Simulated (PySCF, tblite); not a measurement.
**C₃H₆Cl₂F₂Ga₂: geometry, infrared bands and NMR shifts**

Aim: predict the infrared bands and NMR shifts of C₃H₆Cl₂F₂Ga₂ (`C=C[CH2][GaH-]1[Cl+][Ga-]([F])([F])[Cl+]1`).

Programs: tblite 0.8.0 and PySCF 2.14.0, with density-fitted response routines of our own. Each step states its level of theory. These are calculated values for one molecule in the gas phase, unless marked as measured. Atoms are numbered from 0 throughout.

## 1. The starting structure

15 atoms, charge 0, multiplicity 1; geometry from: force field or distance geometry start.

Bonds of the start (Å): C0–C1 1.35, C1–C2 1.50, C2–Ga3 1.98, Ga3–Cl4 2.19, Cl4–Ga5 2.18, Ga5–F6 1.79, Ga5–F7 1.80, Ga5–Cl8 2.20, Cl8–Ga3 2.22, C0–H9 1.09, C0–H10 1.09, C1–H11 1.07, C2–H12 1.13, C2–H13 1.10, Ga3–H14 1.60.

## 2. Relaxing the molecule with GFN2-xTB

The job: settings as JSON, then the geometry in Å.

```
{"job": {"kind": "relax", "xc": "GFN2-xTB", "basis": "xTB"}, "charge": 0, "multiplicity": 1}
C     -3.203900    -0.089000     0.615100
C     -2.236200     0.165900    -0.286000
C     -0.995300    -0.661600    -0.182700
Ga     0.626600     0.434900     0.133900
Cl     2.079500     0.469600    -1.501900
Ga     3.640900     0.107200    -0.022300
F      4.895500    -1.076800    -0.494900
F      4.271000     1.591800     0.775800
Cl     2.093000    -0.799300     1.250900
H     -3.065800    -0.868500     1.358300
H     -4.119200     0.500800     0.563900
H     -2.345400     0.930200    -1.028500
H     -1.124300    -1.321600     0.722500
H     -0.933500    -1.299200    -1.082100
H      0.412500     1.923600     0.692100
```

The run is started by

```sh
$ OMP_NUM_THREADS=1 python probes_run.py task.json out
```

One launch serves the whole session: the jobs run in the order shown.

The program printed:

```text
step      E/eV     max force
  0    -834.49783    2.235
  1    -834.61380    1.592
  2    -834.71096    0.623
  3    -834.76049    0.460
  4    -834.78180    0.383
  5    -834.80864    0.410
  6    -834.83409    0.417
  7    -834.85267    0.285
  8    -834.86420    0.239
  9    -834.87475    0.283
 10    -834.88737    0.304
 11    -834.90148    0.378
 12    -834.91293    0.368
 13    -834.92123    0.278
 14    -834.92776    0.238
 15    -834.93187    0.176
 16    -834.93450    0.147
 17    -834.93635    0.112
 18    -834.93812    0.133
 19    -834.94049    0.154
 20    -834.94366    0.229
 21    -834.94752    0.241
 22    -834.95162    0.165
 23    -834.95550    0.181
 24    -834.95899    0.145
 25    -834.96203    0.177
 26    -834.96446    0.139
 27    -834.96654    0.095
 28    -834.96884    0.117
 29    -834.97176    0.169
 30    -834.97504    0.200
 31    -834.97776    0.137
 32    -834.97963    0.098
 33    -834.98130    0.105
 34    -834.98312    0.127
 35    -834.98502    0.122
 36    -834.98705    0.114
 37    -834.98941    0.128
 38    -834.99220    0.136
 39    -834.99485    0.139
 40    -834.99665    0.085
 41    -834.99772    0.071
 42    -834.99862    0.080
 43    -834.99960    0.104
 44    -835.00052    0.091
 45    -835.00124    0.065
 46    -835.00188    0.072
 47    -835.00273    0.115
 48    -835.00396    0.130
 49    -835.00546    0.110
 50    -835.00711    0.102
 51    -835.00864    0.082
 52    -835.01013    0.108
 53    -835.01176    0.114
 54    -835.01349    0.127
 55    -835.01492    0.087
 56    -835.01609    0.076
 57    -835.01712    0.071
 58    -835.01806    0.087
 59    -835.01887    0.074
 60    -835.01943    0.052
 61    -835.01979    0.043
 62    -835.02011    0.045
 63    -835.02051    0.061
 64    -835.02104    0.066
 65    -835.02163    0.060
 66    -835.02211    0.062
 67    -835.02244    0.057
 68    -835.02279    0.052
 69    -835.02317    0.060
 70    -835.02348    0.042
 71    -835.02368    0.036
 72    -835.02384    0.031
 73    -835.02404    0.035
 74    -835.02431    0.039
 75    -835.02465    0.043
 76    -835.02509    0.049
 77    -835.02566    0.061
 78    -835.02637    0.067
 79    -835.02716    0.076
 80    -835.02795    0.081
 81    -835.02865    0.061
 82    -835.02922    0.058
 83    -835.02966    0.051
 84    -835.03004    0.059
 85    -835.03045    0.061
 86    -835.03116    0.056
 87    -835.03171    0.064
 88    -835.03235    0.052
 89    -835.03266    0.041
 90    -835.03283    0.037
 91    -835.03299    0.033
 92    -835.03329    0.042
 93    -835.03369    0.052
 94    -835.03403    0.039
 95    -835.03420    0.025
 96    -835.03429    0.025
 97    -835.03437    0.020
 98    -835.03448    0.021
 99    -835.03459    0.022
100    -835.03464    0.017
101    -835.03469    0.019
102    -835.03474    0.015
103    -835.03479    0.015
104    -835.03483    0.016
105    -835.03486    0.016
106    -835.03492    0.020
107    -835.03501    0.024
108    -835.03516    0.024
109    -835.03531    0.025
110    -835.03542    0.027
111    -835.03549    0.026
112    -835.03559    0.026
113    -835.03575    0.025
114    -835.03595    0.021
115    -835.03609    0.023
116    -835.03617    0.021
117    -835.03621    0.018
118    -835.03627    0.019
119    -835.03638    0.020
120    -835.03654    0.020
121    -835.03669    0.022
122    -835.03678    0.022
123    -835.03685    0.016
124    -835.03690    0.016
125    -835.03695    0.017
126    -835.03699    0.021
127    -835.03703    0.020
128    -835.03708    0.018
129    -835.03715    0.023
130    -835.03724    0.026
131    -835.03736    0.030
132    -835.03752    0.038
133    -835.03778    0.052
134    -835.03820    0.074
135    -835.03877    0.089
136    -835.03931    0.066
137    -835.03962    0.061
138    -835.03984    0.050
139    -835.04005    0.033
140    -835.04050    0.055
141    -835.04081    0.039
142    -835.04118    0.035
143    -835.04148    0.034
144    -835.04162    0.045
145    -835.04181    0.034
146    -835.04212    0.030
147    -835.04230    0.039
148    -835.04264    0.049
149    -835.04329    0.058
150    -835.04402    0.122
151    -835.04471    0.116
152    -835.04566    0.141
153    -835.04666    0.051
154    -835.04752    0.061
155    -835.04809    0.108
156    -835.04887    0.070
157    -835.04919    0.048
158    -835.04957    0.081
159    -835.05000    0.038
160    -835.05057    0.051
161    -835.05101    0.059
162    -835.05129    0.035
163    -835.05145    0.047
164    -835.05161    0.034
165    -835.05183    0.022
166    -835.05193    0.021
167    -835.05210    0.025
168    -835.05229    0.037
169    -835.05255    0.046
170    -835.05280    0.042
171    -835.05301    0.028
172    -835.05321    0.027
173    -835.05339    0.026
174    -835.05355    0.024
175    -835.05369    0.024
176    -835.05379    0.023
177    -835.05389    0.025
178    -835.05404    0.036
179    -835.05426    0.044
180    -835.05456    0.045
181    -835.05493    0.052
182    -835.05537    0.056
183    -835.05585    0.069
184    -835.05632    0.079
185    -835.05680    0.079
186    -835.05738    0.062
187    -835.05800    0.048
188    -835.05852    0.041
189    -835.05888    0.047
190    -835.05915    0.035
191    -835.05937    0.061
192    -835.05959    0.060
193    -835.05996    0.071
194    -835.06040    0.071
195    -835.06101    0.107
196    -835.06185    0.108
197    -835.06298    0.102
198    -835.06392    0.095
199    -835.06466    0.088
200    -835.06502    0.068
201    -835.06571    0.062
202    -835.06602    0.052
203    -835.06624    0.083
204    -835.06651    0.038
205    -835.06681    0.033
206    -835.06704    0.026
207    -835.06717    0.028
208    -835.06735    0.022
209    -835.06752    0.031
210    -835.06771    0.048
211    -835.06781    0.028
212    -835.06794    0.020
213    -835.06805    0.020
214    -835.06811    0.015
215    -835.06818    0.012
216    -835.06821    0.013
217    -835.06823    0.011
218    -835.06825    0.010
```

The steps of the relaxation: (not every step is listed)

```csv
step,energy from step 0 (eV),largest force (eV/Å)
0,0.0000,2.2347
1,-0.1160,1.5920
2,-0.2131,0.6232
3,-0.2627,0.4602
4,-0.2840,0.3835
5,-0.3108,0.4099
6,-0.3363,0.4172
7,-0.3548,0.2855
8,-0.3664,0.2394
28,-0.4710,0.1175
48,-0.5061,0.1297
68,-0.5250,0.0519
88,-0.5345,0.0520
108,-0.5373,0.0237
128,-0.5392,0.0176
148,-0.5448,0.0493
168,-0.5545,0.0370
188,-0.5607,0.0414
208,-0.5695,0.0220
213,-0.5702,0.0202
214,-0.5703,0.0149
215,-0.5703,0.0122
216,-0.5704,0.0126
217,-0.5704,0.0107
218,-0.5704,0.0101
```

Close pairs (by a distance rule), those that changed most:

| bond | before (Å) | after (Å) | change (Å) |
| --- | --- | --- | --- |
| Ga3–Cl4 | 2.188 | 2.342 | +0.154 |
| Ga3–Cl8 | 2.218 | 2.342 | +0.123 |
| C2–Ga3 | 1.983 | 2.040 | +0.057 |
| Ga5–F7 | 1.799 | 1.745 | -0.054 |
| Ga5–F6 | 1.789 | 1.747 | -0.042 |
| Ga3–H14 | 1.604 | 1.564 | -0.040 |
| Cl4–Ga5 | 2.181 | 2.221 | +0.040 |
| C2–H12 | 1.128 | 1.094 | -0.034 |

The next job starts from the end point, and lists it.

## 3. Infrared spectrum with GFN2-xTB

The job: settings as JSON, then the geometry in Å.

```
{"job": {"kind": "ir", "xc": "GFN2-xTB", "basis": "xTB"}, "charge": 0, "multiplicity": 1}
C     -3.172492    -0.033717    -0.020803
C     -1.912691    -0.226335    -0.375391
C     -0.863304    -0.815352     0.515628
Ga     0.490412     0.635177     0.990925
Cl     1.474455     1.302653    -1.027267
Ga     3.311557     0.205338    -0.432683
F      3.562811    -1.223686    -1.405702
F      4.719949     1.234111    -0.375940
Cl     2.542674    -0.317962     1.593144
H     -3.531373    -0.300270     0.960429
H     -3.894289     0.391422    -0.696460
H     -1.583416     0.042495    -1.375899
H     -1.322329    -1.275044     1.396057
H     -0.297495    -1.587284    -0.027160
H      0.471119     1.976442     1.795105
```

The program printed:

```text
mode    cm-1     km/mol
  1      22.3      0.77
  2      27.4      0.52
  3      46.6      0.26
  4      54.3      0.45
  5      73.7      0.46
  6      80.7      3.48
  7      99.7     14.78
  8     103.3      7.76
  9     120.6     12.81
 10     134.7     16.27
 11     178.3      1.60
 12     199.4     21.12
 13     231.5     72.19
 14     261.1     49.40
 15     279.5      6.12
 16     384.8     10.94
 17     451.6    119.51
 18     452.8     85.14
 19     483.1     11.36
 20     485.7     59.57
 21     518.1    185.22
 22     652.8     18.64
 23     684.3     98.69
 24     884.7     17.95
 25     932.3     11.77
 26     997.2      8.51
 27    1009.9     27.96
 28    1099.6     47.06
 29    1158.2      3.54
 30    1281.4      3.14
 31    1387.7      3.23
 32    1415.3      2.49
 33    1622.7    326.04
 34    1693.1     23.39
 35    2849.6     17.53
 36    2927.7     10.86
 37    2994.9     33.78
 38    3095.5     16.53
 39    3130.9     24.77
```

The strongest bands and the atoms that carry them (share of the mass-weighted mode):

```csv
cm⁻¹,km/mol,atoms
232,72.2,"Cl4 34 %, Cl8 32 %, Ga3 28 %"
261,49.4,"Cl8 37 %, Ga5 28 %, Cl4 24 %"
452,119.5,H14 91 %
453,85.1,"F6 43 %, F7 37 %, Ga5 17 %"
486,59.6,"C2 22 %, F7 17 %, F6 16 %, Ga5 13 %"
518,185.2,H14 91 %
684,98.7,"H13 32 %, C2 26 %, H12 22 %"
1623,326.0,H14 98 %
```

## 4. NMR shieldings: PBE0/pcSseg-1

The job, as its differences from that of step 3:

```diff
@@ -1,2 +1,2 @@
-{"job": {"kind": "ir", "xc": "GFN2-xTB", "basis": "xTB"}, "charge": 0, "multiplicity": 1}
+{"job": {"kind": "nmr", "xc": "PBE0", "basis": "pcSseg-1"}, "charge": 0, "multiplicity": 1}
 C     -3.172492    -0.033717    -0.020803
```

Level: GIAO PBE0/pcSseg-1 NMR shielding, non-relativistic, gas phase.

The program printed:

```text
coarse grid: 68440 points
cycle   1  E = -5086.0035122752  dE = -2.503e-01  |g| = 1.661e+00  |ddm| = 3.925e+00
cycle   2  E = -5085.4680937541  dE =  5.354e-01  |g| = 2.515e+00  |ddm| = 2.533e+00
cycle   3  E = -5086.2919643249  dE = -8.239e-01  |g| = 3.272e-01  |ddm| = 1.784e+00
cycle   4  E = -5086.3067632210  dE = -1.480e-02  |g| = 1.080e-01  |ddm| = 2.371e-01
cycle   5  E = -5086.3080337723  dE = -1.271e-03  |g| = 1.732e-02  |ddm| = 6.423e-02
cycle   6  E = -5086.3080770217  dE = -4.325e-05  |g| = 5.313e-03  |ddm| = 1.549e-02
cycle   7  E = -5086.3080795780  dE = -2.556e-06  |g| = 1.236e-03  |ddm| = 3.338e-03
final grid: 139136 points
cycle   8  E = -5086.3082156443  dE = -7.073e-08  |g| = 1.492e-03  |ddm| = 3.170e-03
cycle   9  E = -5086.3082152508  dE =  3.935e-07  |g| = 2.035e-03  |ddm| = 2.588e-03
cycle  10  E = -5086.3082160430  dE = -7.922e-07  |g| = 2.878e-04  |ddm| = 1.565e-03
cycle  11  E = -5086.3082160628  dE = -1.980e-08  |g| = 3.888e-05  |ddm| = 2.364e-04
cycle  12  E = -5086.3082160630  dE = -2.528e-10  |g| = 5.949e-06  |ddm| = 3.197e-05
converged SCF energy = -5086.3082160630

GIAO shielding tensors (ppm)
atom      isotropic    diamagn.    paramagn.     s11        s22        s33       span
  0 C       63.875     252.422    -188.547    -50.101     85.003    156.724    206.825
  1 C       47.260     256.424    -209.163    -74.704     54.770    161.715    236.419
  2 C      151.372     253.187    -101.815    127.412    154.831    171.874     44.463
  3 Ga    1471.167    2638.369   -1167.202   1250.870   1320.645   1841.986    591.115
  4 Cl     889.693    1151.532    -261.839    729.563    922.207   1017.309    287.746
  5 Ga    1577.071    2639.080   -1062.009   1437.773   1571.098   1722.343    284.570
  6 F      345.105     477.796    -132.691    294.750    319.950    420.615    125.865
  7 F      348.741     474.524    -125.783    298.547    323.683    423.993    125.446
  8 Cl     881.041    1150.277    -269.236    725.354    919.210    998.558    273.204
  9 H       26.164      30.473      -4.309     22.273     25.206     31.014      8.741
 10 H       26.315      28.732      -2.417     22.848     25.038     31.059      8.211
 11 H       25.350      32.483      -7.133     22.164     23.071     30.815      8.651
 12 H       29.126      31.779      -2.653     24.644     28.049     34.684     10.039
 13 H       29.105      32.086      -2.981     24.573     29.590     33.153      8.579
 14 H       25.973      27.894      -1.921     19.434     20.628     37.857     18.423
```

Run time: 2 min. Hardware: 1 thread of Arm Neoverse N1, shared host; peak memory 1.2 GiB.

Shifts follow as δ = σ(reference) − σ, with reference shieldings (ppm) from runs at the same level and on the same kind of geometry: ¹H TMS 31.72, ¹³C TMS 186.9, ¹⁹F CFCl3 170.9, ³⁵Cl HCl 950. The references are single molecules in the gas phase, so shifts against H2O, NH3, PH3, H3PO4 or CFCl3 are not on the usual liquid scales and can be off by tens of ppm. Atoms listed in one row are averaged.

| atoms | environment | σ (ppm) | δ (ppm) |
| --- | --- | --- | --- |
| C1 | alkene CH | 47.3 | 139.7 |
| C0 | terminal =CH2 carbon | 63.9 | 123.0 |
| C2 | allylic sp3 CH2 bonded to Ga | 151.4 | 35.6 |
| H11 | hydrogen on an alkene CH | 25.35 | 6.37 |
| H14 | hydrogen on a Ga bonded to C, 2 Cl, in a 4-membered ring | 25.97 | 5.74 |
| H9 | hydrogen on a terminal =CH2 carbon | 26.16 | 5.55 |
| H10 | hydrogen on a terminal =CH2 carbon | 26.32 | 5.40 |
| H12, H13 | hydrogen on an allylic sp3 CH2 bonded to Ga | 29.12 | 2.60 |
| Ga3 | Ga bonded to C, 2 Cl, H, in a 4-membered ring | 1471 | – |
| Ga5 | Ga bonded to 2 Cl, 2 F, in a 4-membered ring | 1577 | – |
| Cl4, Cl8 | chlorine bonded to 2 Ga, in a 4-membered ring | 885 | 64 |
| F6 | fluorine bonded to Ga | 345.1 | -174.2 |
| F7 | fluorine bonded to Ga | 348.7 | -177.8 |

The run also stored atomic charges by several schemes (e):

| atoms | Mulliken | IAO | Hirshfeld | ESP fit |
| --- | --- | --- | --- | --- |
| C0 | -0.14 | -0.33 | -0.11 | -0.58 |
| C1 | -0.26 | -0.13 | -0.05 | 0.02 |
| C2 | -0.51 | -0.52 | -0.17 | -0.13 |
| Ga3 | 0.75 | 0.60 | 0.38 | 0.48 |
| Cl4, Cl8 | -0.35 | -0.18 | -0.04 | -0.18 |
| Ga5 | 1.22 | 1.14 | 0.53 | 0.90 |
| F6 | -0.49 | -0.53 | -0.31 | -0.40 |
| F7 | -0.48 | -0.53 | -0.30 | -0.41 |

Mayer bond orders: C0–C1 1.96, C1–C2 1.03, C2–Ga3 0.87, Ga3–Cl4 0.43, Cl4–Ga5 0.56, Ga5–F6 0.87, Ga5–F7 0.87, Ga5–Cl8 0.56, Cl8–Ga3 0.43.

## 5. Summary of results

```
                                                                quantity                             value
                               strongest single infrared mode (GFN2-xTB)             1623 cm⁻¹, 326 km/mol
                                            zero-point energy (GFN2-xTB)                     49.3 kcal/mol
                                  ¹³C shifts against TMS (PBE0/pcSseg-1)            139.7, 123.0, 35.6 ppm
  ¹H shifts against TMS (PBE0/pcSseg-1, means over atoms taken as alike)  6.37, 5.74, 5.55, 5.40, 2.60 ppm
³⁵Cl shifts against HCl (PBE0/pcSseg-1, means over atoms taken as alike)                            64 ppm
                                ¹⁹F shifts against CFCl3 (PBE0/pcSseg-1)                -174.2, -177.8 ppm
                                        shieldings of Ga (PBE0/pcSseg-1)        Ga3 1471.2, Ga5 1577.1 ppm
```

In words: Relaxing lowered the energy by 0.570 eV in 218 steps; the close pair that moved most is Ga3–Cl4, from 2.188 to 2.342 Å. All 39 modes are real, so the xTB geometry is a minimum. The strongest single mode, at 1623 cm⁻¹, moves mainly H14. Unscaled tight-binding wavenumbers are off by several per cent, some by more. Its intensities can rank the bands wrongly. The most deshielded carbon is C1 (alkene CH), at 139.7 ppm: an sp2 carbon of a C=C bond. H11 (hydrogen on an alkene CH) lies farthest downfield among hydrogen, at 6.37 ppm; a vinylic proton, deshielded by the sp2 carbon and the C=C anisotropy. At PBE0/pcSseg-1: The widest tensor belongs to Ga3: span 591 ppm, with a paramagnetic part of -1167 ppm. Spin-orbit coupling is left out, which matters for shieldings and couplings at and beside the heavy atoms.
